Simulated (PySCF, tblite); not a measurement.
# C₃H₂F₂: metal-cation adducts, part 2 of 4

tblite 0.8.0 and PySCF 2.14.0. Atoms count from 0. Earlier steps stand in the parts before.

### Step 11. Single point (C3H2AgF2+): wB97X-D3(BJ)/def2-TZVP

Geometry: PBE0-D3(BJ)/def2-SVP.

Job settings and geometry (Å):

```
{"job": {"kind": "sp", "xc": "wB97X", "basis": "def2-TZVP", "d3": "d3bj", "grid": 2}, "charge": 1, "multiplicity": 1}
C      1.663439     0.204325    -0.299387
C      0.504841     0.065588     0.014381
C     -0.890937    -0.053870     0.355444
F     -1.094906     0.157570     1.707597
F     -1.342373    -1.350499     0.178680
H      2.696928     0.329417    -0.584416
H     -1.562663     0.617793    -0.199171
Ag    -1.624401    -2.081640     2.486768
```

Standard output:

```text
coarse grid: 39296 points
cycle   1  E = -459.4351957437  dE = -7.353e+00  |g| = 3.304e+00  |ddm| = 9.535e+00
cycle   2  E = -415.2519238584  dE =  4.418e+01  |g| = 8.394e+00  |ddm| = 3.352e+02
cycle   3  E = -460.5024558489  dE = -4.525e+01  |g| = 1.610e+00  |ddm| = 3.349e+02
cycle   4  E = -460.3680029138  dE =  1.345e-01  |g| = 2.358e+00  |ddm| = 6.619e+00
cycle   5  E = -461.9916402021  dE = -1.624e+00  |g| = 5.440e-01  |ddm| = 1.622e+00
cycle   6  E = -462.0606039685  dE = -6.896e-02  |g| = 3.636e-01  |ddm| = 8.137e-01
cycle   7  E = -462.0804930061  dE = -1.989e-02  |g| = 1.968e-01  |ddm| = 2.540e-01
cycle   8  E = -462.0881849313  dE = -7.692e-03  |g| = 1.130e-01  |ddm| = 2.957e-01
cycle   9  E = -462.0921654759  dE = -3.981e-03  |g| = 2.807e-02  |ddm| = 2.911e-01
cycle  10  E = -462.0923374908  dE = -1.720e-04  |g| = 8.741e-03  |ddm| = 5.338e-02
cycle  11  E = -462.0923553749  dE = -1.788e-05  |g| = 1.362e-03  |ddm| = 8.990e-03
cycle  12  E = -462.0923561265  dE = -7.516e-07  |g| = 5.655e-04  |ddm| = 2.304e-03
final grid: 82016 points
cycle  13  E = -462.0923161429  dE = -8.921e-07  |g| = 4.989e-04  |ddm| = 2.923e-03
cycle  14  E = -462.0923161719  dE = -2.902e-08  |g| = 3.960e-04  |ddm| = 6.811e-04
cycle  15  E = -462.0923161966  dE = -2.472e-08  |g| = 7.522e-05  |ddm| = 3.021e-04
cycle  16  E = -462.0923161995  dE = -2.900e-09  |g| = 4.646e-05  |ddm| = 1.165e-04
converged SCF energy = -462.0923161995
```

Wall time 30 s (1 thread of Arm Neoverse N1, shared host); peak memory 0.89 GiB.

### Step 12. Optimising the geometry with GFN2-xTB

This step treats C₃H₂AgF₂+, `C#CC(F)F.[Ag+]`.

Job settings and geometry (Å):

```
{"job": {"kind": "relax", "xc": "GFN2-xTB", "basis": "xTB"}, "charge": 1, "multiplicity": 1}
C      1.737600     0.234800     0.021000
C      0.516600     0.077900     0.067800
C     -0.911300    -0.086300     0.182900
F     -1.262300    -0.903300     1.161100
F     -1.426300    -0.586300    -0.958100
H      2.774700     0.381000    -0.041000
H     -1.415500     0.900800     0.357600
Ag     2.294500    -1.790300    -0.841400
```

Standard output:

```text
step      E/eV     max force
  0    -551.18463    2.526
  1    -551.10640    6.522
  2    -551.27094    0.682
  3    -551.28868    0.629
  4    -551.34443    0.688
  5    -551.35853    0.574
  6    -551.40014    0.318
  7    -551.40599    0.240
  8    -551.41106    0.198
  9    -551.41552    0.231
 10    -551.42055    0.197
 11    -551.42380    0.193
 12    -551.42642    0.197
 13    -551.43031    0.218
 14    -551.43692    0.287
 15    -551.44513    0.370
 16    -551.45333    0.332
 17    -551.46245    0.316
 18    -551.47467    0.418
 19    -551.48851    0.470
 20    -551.49990    0.367
 21    -551.50783    0.260
 22    -551.51295    0.358
 23    -551.52021    0.350
 24    -551.53157    0.356
 25    -551.54425    0.418
 26    -551.55387    0.410
 27    -551.57061    0.359
 28    -551.59444    0.648
 29    -551.61123    0.771
 30    -551.61858    0.525
 31    -551.63060    0.198
 32    -551.63358    0.152
 33    -551.63552    0.111
 34    -551.63743    0.130
 35    -551.63838    0.147
 36    -551.63905    0.105
 37    -551.63941    0.066
 38    -551.63973    0.067
 39    -551.64021    0.133
 40    -551.64102    0.166
 41    -551.64223    0.156
 42    -551.64374    0.157
 43    -551.64604    0.210
 44    -551.65024    0.245
 45    -551.65476    0.152
 46    -551.65664    0.108
 47    -551.65729    0.064
 48    -551.65762    0.059
 49    -551.65799    0.089
 50    -551.65873    0.175
 51    -551.66012    0.242
 52    -551.66212    0.179
 53    -551.66361    0.093
 54    -551.66445    0.103
 55    -551.66511    0.108
 56    -551.66548    0.078
 57    -551.66575    0.035
 58    -551.66587    0.030
 59    -551.66593    0.036
 60    -551.66599    0.032
 61    -551.66601    0.016
 62    -551.66602    0.007
```

Hardware: 1 thread of Arm Neoverse N1, shared host.

Step by step: (not every step is listed) (the energy doesn't fall at every step)

```
step  energy from step 0 (eV)  largest force (eV/Å)
   0                   0.0000                2.5260
   1                   0.0782                6.5217
   2                  -0.0863                0.6816
   3                  -0.1041                0.6292
   4                  -0.1598                0.6883
   5                  -0.1739                0.5738
   6                  -0.2155                0.3184
   7                  -0.2214                0.2398
   8                  -0.2264                0.1980
  12                  -0.2418                0.1970
  16                  -0.2687                0.3320
  20                  -0.3153                0.3675
  24                  -0.3469                0.3556
  28                  -0.4098                0.6476
  32                  -0.4490                0.1524
  36                  -0.4544                0.1045
  40                  -0.4564                0.1661
  44                  -0.4656                0.2450
  48                  -0.4730                0.0592
  52                  -0.4775                0.1794
  56                  -0.4809                0.0784
  57                  -0.4811                0.0354
  58                  -0.4812                0.0299
  59                  -0.4813                0.0355
  60                  -0.4814                0.0316
  61                  -0.4814                0.0162
  62                  -0.4814                0.0066
```

Distances of close pairs at the start and the end, largest changes first:

```
  bond  before (Å)  after (Å)  change (Å)
C0–Ag7       2.270      2.721      +0.450
C1–Ag7       2.735      2.476      -0.259
 C2–F3       1.322      1.365      +0.043
 C1–C2       1.442      1.467      +0.025
 C2–H6       1.122      1.100      -0.022
 C0–C1       1.232      1.210      -0.021
 C2–F4       1.348      1.365      +0.017
 C0–H5       1.049      1.063      +0.014
```

The end geometry stands in the next job.

### Step 13. Harmonic vibrations with GFN2-xTB

Job settings and geometry (Å):

```
{"job": {"kind": "ir", "xc": "GFN2-xTB", "basis": "xTB"}, "charge": 1, "multiplicity": 1}
C      1.864842     0.442675     0.053742
C      0.667995     0.267272     0.099551
C     -0.750635    -0.104638     0.107787
F     -0.890425    -1.182285     0.934441
F     -1.051268    -0.608948    -1.124845
H      2.863916     0.806372     0.077802
H     -1.462563     0.686492     0.385083
Ag     1.066091    -2.078649    -0.583629
```

Standard output:

```text
mode    cm-1     km/mol
  1      77.5      1.00
  2      84.3      2.10
  3     143.3      3.31
  4     159.3      0.84
  5     191.1     16.73
  6     457.2     17.55
  7     522.1      0.23
  8     605.7     10.32
  9     698.2     36.23
 10     705.0     60.09
 11     914.9     36.22
 12     937.7    224.62
 13    1017.5    110.37
 14    1160.0      1.14
 15    1192.9     18.63
 16    2176.9     27.32
 17    2891.1     17.81
 18    3227.4    137.35
ZPE 102.652  H(298)-E 124.165  G(298)-E 16.277 kJ/mol  S 361.86 J/(mol K)
```

Which atoms move in the most intense modes:

```
cm⁻¹  km/mol                               atoms
 698    36.2                    H5 82 %, C0 15 %
 705    60.1                    H5 81 %, C0 11 %
 915    36.2           C2 50 %, C0 17 %, H6 17 %
 938   224.6           C2 60 %, F4 17 %, F3 17 %
1018   110.4  C2 49 %, H6 17 %, F3 16 %, F4 16 %
1193    18.6                    H6 64 %, C2 32 %
2177    27.3                    C1 58 %, C0 32 %
3227   137.3                    H5 86 %, C0 13 %
```

### Step 14. Relaxing the molecule at PBE0-D3(BJ)/def2-SVP

This step treats C₃H₂AgF₂+, `C#CC(F)F.[Ag+]`.

Settings changed since step 13:

```diff
@@ -1,2 +1,2 @@
-{"job": {"kind": "ir", "xc": "GFN2-xTB", "basis": "xTB"}, "charge": 1, "multiplicity": 1}
+{"job": {"xc": "PBE0", "basis": "def2-SVP", "d3": "d3bj", "grid": 1, "kind": "geom"}, "charge": 1, "multiplicity": 1}
 C      1.864842     0.442675     0.053742
```

Standard output:

```text
step   0  E = -461.24882681  max force = 0.015991
step   1  E = -461.25317425  max force = 0.003608
step   2  E = -461.25389914  max force = 0.007800
step   3  E = -461.25455177  max force = 0.006479
step   4  E = -461.25508633  max force = 0.003814
step   5  E = -461.25524318  max force = 0.002139
step   6  E = -461.25529092  max force = 0.001762
step   7  E = -461.25531763  max force = 0.000789
step   8  E = -461.25532403  max force = 0.000689
step   9  E = -461.25532574  max force = 0.000503
step  10  E = -461.25532711  max force = 0.000989
step  11  E = -461.25533529  max force = 0.000860
step  12  E = -461.25535308  max force = 0.000504
step  13  E = -461.25536731  max force = 0.000448
step  14  E = -461.25538335  max force = 0.000346
step  15  E = -461.25540014  max force = 0.000408
step  16  E = -461.25541622  max force = 0.000478
step  17  E = -461.25542935  max force = 0.000370
optimisation converged
```

It took 2.6 min on 1 thread of Arm Neoverse N1, shared host.

Relaxation path:

```
step  energy from step 0 (eV)  largest force component (eV/Å)
   0                   0.0000                          0.8223
   1                  -0.1183                          0.1855
   2                  -0.1380                          0.4011
   3                  -0.1558                          0.3332
   4                  -0.1703                          0.1961
   5                  -0.1746                          0.1100
   6                  -0.1759                          0.0906
   7                  -0.1766                          0.0406
   8                  -0.1768                          0.0354
   9                  -0.1768                          0.0259
  10                  -0.1769                          0.0509
  11                  -0.1771                          0.0442
  12                  -0.1776                          0.0259
  13                  -0.1780                          0.0230
  14                  -0.1784                          0.0178
  15                  -0.1789                          0.0210
  16                  -0.1793                          0.0246
  17                  -0.1797                          0.0190
```

Distances of close pairs at the start and the end, largest changes first:

```
  bond  before (Å)  after (Å)  change (Å)
C0–Ag7       2.721      2.403      -0.318
C1–Ag7       2.476      2.346      -0.130
 C2–F4       1.365      1.335      -0.030
 C1–C2       1.467      1.488      +0.022
 C0–H5       1.063      1.084      +0.020
 C2–F3       1.365      1.346      -0.019
 C0–C1       1.210      1.225      +0.015
 C2–H6       1.100      1.104      +0.004
```

The end geometry stands in the next job.

```
                         at the end point                value
  point group (found at 0.08 Å tolerance)                   C1
rotational constants (GHz, main isotopes)  3.864, 1.321, 1.180
```

### Step 15. Harmonic vibrations (C3H2AgF2+): PBE0-D3(BJ)/def2-SVP

Job settings and geometry (Å):

```
{"job": {"xc": "PBE0", "basis": "def2-SVP", "d3": "d3bj", "grid": 2, "kind": "hessian"}, "charge": 1, "multiplicity": 1}
C      1.732730     0.546013     0.008130
C      0.584101     0.120341     0.031560
C     -0.850449    -0.272022     0.090333
F     -0.943574    -1.373777     0.857809
F     -1.268813    -0.573649    -1.141406
H      2.689462     1.055447     0.016434
H     -1.464069     0.539979     0.517752
Ag     1.828073    -1.814413    -0.430343
```

Standard output:

```text
coarse grid: 39296 points
cycle   1  E = -459.3048716083  dE = -9.553e+00  |g| = 2.219e+00  |ddm| = 5.759e+00
cycle   2  E = -421.3760514425  dE =  3.793e+01  |g| = 7.244e+00  |ddm| = 1.617e+01
cycle   3  E = -461.1486498049  dE = -3.977e+01  |g| = 6.085e-01  |ddm| = 1.513e+01
cycle   4  E = -461.1879731340  dE = -3.932e-02  |g| = 5.477e-01  |ddm| = 1.165e+00
cycle   5  E = -461.2477342709  dE = -5.976e-02  |g| = 1.658e-01  |ddm| = 5.501e-01
cycle   6  E = -461.2533666078  dE = -5.632e-03  |g| = 8.851e-02  |ddm| = 2.013e-01
cycle   7  E = -461.2553300321  dE = -1.963e-03  |g| = 2.177e-02  |ddm| = 9.644e-02
cycle   8  E = -461.2554153381  dE = -8.531e-05  |g| = 7.969e-03  |ddm| = 2.237e-02
cycle   9  E = -461.2554288684  dE = -1.353e-05  |g| = 1.598e-03  |ddm| = 8.478e-03
cycle  10  E = -461.2554293131  dE = -4.447e-07  |g| = 4.366e-04  |ddm| = 1.714e-03
final grid: 82016 points
cycle  11  E = -461.2553738969  dE = -1.572e-08  |g| = 5.667e-04  |ddm| = 1.215e-03
cycle  12  E = -461.2553738105  dE =  8.645e-08  |g| = 8.580e-04  |ddm| = 1.159e-03
cycle  13  E = -461.2553739549  dE = -1.445e-07  |g| = 1.434e-04  |ddm| = 7.247e-04
cycle  14  E = -461.2553739599  dE = -4.972e-09  |g| = 2.239e-05  |ddm| = 1.251e-04
cycle  15  E = -461.2553739600  dE = -1.002e-10  |g| = 4.846e-06  |ddm| = 2.173e-05
cycle  16  E = -461.2553739600  dE = -2.274e-12  |g| = 1.695e-06  |ddm| = 5.946e-06
converged SCF energy = -461.2553739600

mode    cm-1
  1     -19.7
  2      64.2
  3     168.5
  4     211.9
  5     261.7
  6     484.9
  7     565.1
  8     660.2
  9     728.4
 10     772.3
 11     927.9
 12    1152.3
 13    1186.6
 14    1357.5
 15    1370.8
 16    2161.9
 17    3124.5
 18    3399.4
ZPE 111.359  H(298)-E 132.217  G(298)-E 24.571 kJ/mol  S 361.05 J/(mol K)
```

It took 4.2 min on 1 thread of Arm Neoverse N1, shared host; peak memory 1.6 GiB.

Zero-point energy 111.36 kJ/mol (xTB gave 102.65). The log holds an imaginary mode, so this geometry is no minimum and the value is not that of one.

### Step 16. Single point (C₃H₂AgF₂+): wB97X-D3(BJ)/def2-TZVP

Geometry: PBE0-D3(BJ)/def2-SVP.

Settings changed since step 15:

```diff
@@ -1,2 +1,2 @@
-{"job": {"xc": "PBE0", "basis": "def2-SVP", "d3": "d3bj", "grid": 2, "kind": "hessian"}, "charge": 1, "multiplicity": 1}
+{"job": {"kind": "sp", "xc": "wB97X", "basis": "def2-TZVP", "d3": "d3bj", "grid": 2}, "charge": 1, "multiplicity": 1}
 C      1.732730     0.546013     0.008130
```

Standard output:

```text
coarse grid: 39296 points
cycle   1  E = -460.3707756843  dE = -8.142e+00  |g| = 3.154e+00  |ddm| = 8.251e+00
cycle   2  E = -430.0931130232  dE =  3.028e+01  |g| = 7.627e+00  |ddm| = 2.083e+01
cycle   3  E = -460.8641475289  dE = -3.077e+01  |g| = 1.960e+00  |ddm| = 2.061e+01
cycle   4  E = -461.9591539214  dE = -1.095e+00  |g| = 8.914e-01  |ddm| = 5.574e+00
cycle   5  E = -462.0938361061  dE = -1.347e-01  |g| = 2.145e-01  |ddm| = 1.550e+00
cycle   6  E = -462.1017491902  dE = -7.913e-03  |g| = 1.278e-01  |ddm| = 3.129e-01
cycle   7  E = -462.1053726336  dE = -3.623e-03  |g| = 3.766e-02  |ddm| = 1.953e-01
cycle   8  E = -462.1059144878  dE = -5.419e-04  |g| = 1.652e-02  |ddm| = 9.072e-02
cycle   9  E = -462.1059829417  dE = -6.845e-05  |g| = 4.759e-03  |ddm| = 2.241e-02
cycle  10  E = -462.1059928724  dE = -9.931e-06  |g| = 2.300e-03  |ddm| = 9.603e-03
final grid: 82016 points
cycle  11  E = -462.1059733764  dE = -2.403e-06  |g| = 1.951e-03  |ddm| = 5.702e-03
cycle  12  E = -462.1059739590  dE = -5.826e-07  |g| = 1.973e-03  |ddm| = 3.590e-03
cycle  13  E = -462.1059745248  dE = -5.657e-07  |g| = 2.666e-04  |ddm| = 1.519e-03
cycle  14  E = -462.1059746510  dE = -1.262e-07  |g| = 1.422e-04  |ddm| = 1.171e-03
cycle  15  E = -462.1059746668  dE = -1.584e-08  |g| = 3.849e-05  |ddm| = 5.458e-04
cycle  16  E = -462.1059746673  dE = -4.862e-10  |g| = 1.323e-05  |ddm| = 6.503e-05
converged SCF energy = -462.1059746673
```

It took 25 s on 1 thread of Arm Neoverse N1, shared host; peak memory 0.89 GiB.

### Step 17. Geometry optimisation with GFN2-xTB

This step treats C3H2F2K+, `C#CC(F)F.[K+]`.

Job settings and geometry (Å):

```
{"job": {"kind": "relax", "xc": "GFN2-xTB", "basis": "xTB"}, "charge": 1, "multiplicity": 1}
C      1.737600     0.234800     0.021000
C      0.516600     0.077900     0.067800
C     -0.911300    -0.086300     0.182900
F     -1.262300    -0.903300     1.161100
F     -1.426300    -0.586300    -0.958100
H      2.774700     0.381000    -0.041000
H     -1.415500     0.900800     0.357600
K      1.249800    -2.504700    -1.009100
```

Standard output:

```text
step      E/eV     max force
  0    -453.32678    3.669
  1    -453.05744   10.798
  2    -453.42093    0.683
  3    -453.42720    0.255
  4    -453.43665    0.569
  5    -453.44414    0.667
  6    -453.45096    0.346
  7    -453.45481    0.226
  8    -453.45948    0.466
  9    -453.46426    0.575
 10    -453.46877    0.385
 11    -453.47239    0.224
 12    -453.47645    0.435
 13    -453.48341    0.836
 14    -453.49465    1.088
 15    -453.50728    0.830
 16    -453.51463    0.351
 17    -453.51969    0.277
 18    -453.52380    0.444
 19    -453.52777    0.444
 20    -453.53228    0.233
 21    -453.53498    0.125
 22    -453.53674    0.176
 23    -453.53918    0.249
 24    -453.54255    0.231
 25    -453.54748    0.238
 26    -453.55531    0.320
 27    -453.56642    0.577
 28    -453.57711    0.586
 29    -453.58411    0.649
 30    -453.58701    0.197
 31    -453.59089    0.549
 32    -453.59467    0.400
 33    -453.60126    0.167
 34    -453.60628    0.227
 35    -453.61386    0.324
 36    -453.61554    1.591
 37    -453.62342    0.690
 38    -453.63034    0.296
 39    -453.63938    0.307
 40    -453.64666    0.310
 41    -453.65198    0.295
 42    -453.66412    0.437
 43    -453.67158    0.362
 44    -453.67485    0.293
 45    -453.67666    0.298
 46    -453.67781    0.118
 47    -453.67868    0.073
 48    -453.67903    0.104
 49    -453.67930    0.053
 50    -453.67938    0.031
 51    -453.67950    0.042
 52    -453.67962    0.076
 53    -453.67983    0.101
 54    -453.68007    0.093
 55    -453.68032    0.054
 56    -453.68049    0.049
 57    -453.68060    0.073
 58    -453.68074    0.085
 59    -453.68090    0.067
 60    -453.68101    0.029
 61    -453.68105    0.017
 62    -453.68106    0.010
```

Relaxation path: (not every step is listed) (the energy doesn't fall at every step)

```
step  energy from step 0 (eV)  largest force (eV/Å)
   0                   0.0000                3.6689
   1                   0.2693               10.7985
   2                  -0.0942                0.6835
   3                  -0.1004                0.2551
   4                  -0.1099                0.5688
   5                  -0.1174                0.6668
   6                  -0.1242                0.3461
   7                  -0.1280                0.2260
   8                  -0.1327                0.4656
  12                  -0.1497                0.4347
  16                  -0.1879                0.3507
  20                  -0.2055                0.2327
  24                  -0.2158                0.2307
  28                  -0.2503                0.5857
  32                  -0.2679                0.4005
  36                  -0.2888                1.5910
  40                  -0.3199                0.3102
  44                  -0.3481                0.2927
  48                  -0.3523                0.1035
  52                  -0.3528                0.0759
  56                  -0.3537                0.0495
  57                  -0.3538                0.0735
  58                  -0.3540                0.0854
  59                  -0.3541                0.0667
  60                  -0.3542                0.0292
  61                  -0.3543                0.0166
  62                  -0.3543                0.0102
```

Distances of close pairs at the start and the end, largest changes first:

```
 bond  before (Å)  after (Å)  change (Å)
C0–K7       2.967      4.447      +1.480
F3–K7       3.686      2.348      -1.338
F4–K7       3.293      2.347      -0.946
C1–K7       2.893      3.581      +0.688
C2–K7       3.455      2.886      -0.569
C2–F3       1.322      1.373      +0.051
C0–C1       1.232      1.198      -0.034
C2–F4       1.348      1.373      +0.025
```

The final coordinates are the input of the step that follows.

### Step 18. Infrared spectrum with GFN2-xTB

Job settings and geometry (Å):

```
{"job": {"kind": "ir", "xc": "GFN2-xTB", "basis": "xTB"}, "charge": 1, "multiplicity": 1}
C      1.815769     0.782171     0.164184
C      0.713295     0.314992     0.120388
C     -0.622226    -0.235486     0.071118
F     -0.729777    -1.361256     0.850366
F     -0.917792    -0.715478    -1.181202
H      2.772966     1.222019     0.210480
H     -1.406380     0.474247     0.369384
K     -0.362548    -2.967370    -0.822463
```

Standard output:

```text
mode    cm-1     km/mol
  1      32.8     11.92
  2     111.7      8.77
  3     135.9     15.17
  4     165.3      0.21
  5     212.5      8.95
  6     449.0     22.62
  7     495.8      0.00
  8     576.8      8.39
  9     696.1     37.59
 10     703.2     13.75
 11     928.1    249.92
 12     931.1     48.74
 13    1054.8    126.56
 14    1185.2      0.40
 15    1239.0     38.18
 16    2266.0     34.79
 17    2894.9      2.06
 18    3338.3     68.79
ZPE 104.173  H(298)-E 125.799  G(298)-E 19.677 kJ/mol  S 355.94 J/(mol K)
```

Which atoms move in the most intense modes:

```
cm⁻¹  km/mol                      atoms
 449    22.6  F3 33 %, F4 33 %, C1 21 %
 696    37.6           H5 75 %, C0 13 %
 928   249.9  C2 64 %, F3 17 %, F4 13 %
 931    48.7           C2 52 %, C0 12 %
1055   126.6           C2 46 %, H6 25 %
1239    38.2           H6 63 %, C2 33 %
2266    34.8           C1 58 %, C0 31 %
3338    68.8           H5 85 %, C0 14 %
```

(Continued in part 3 of 4.)
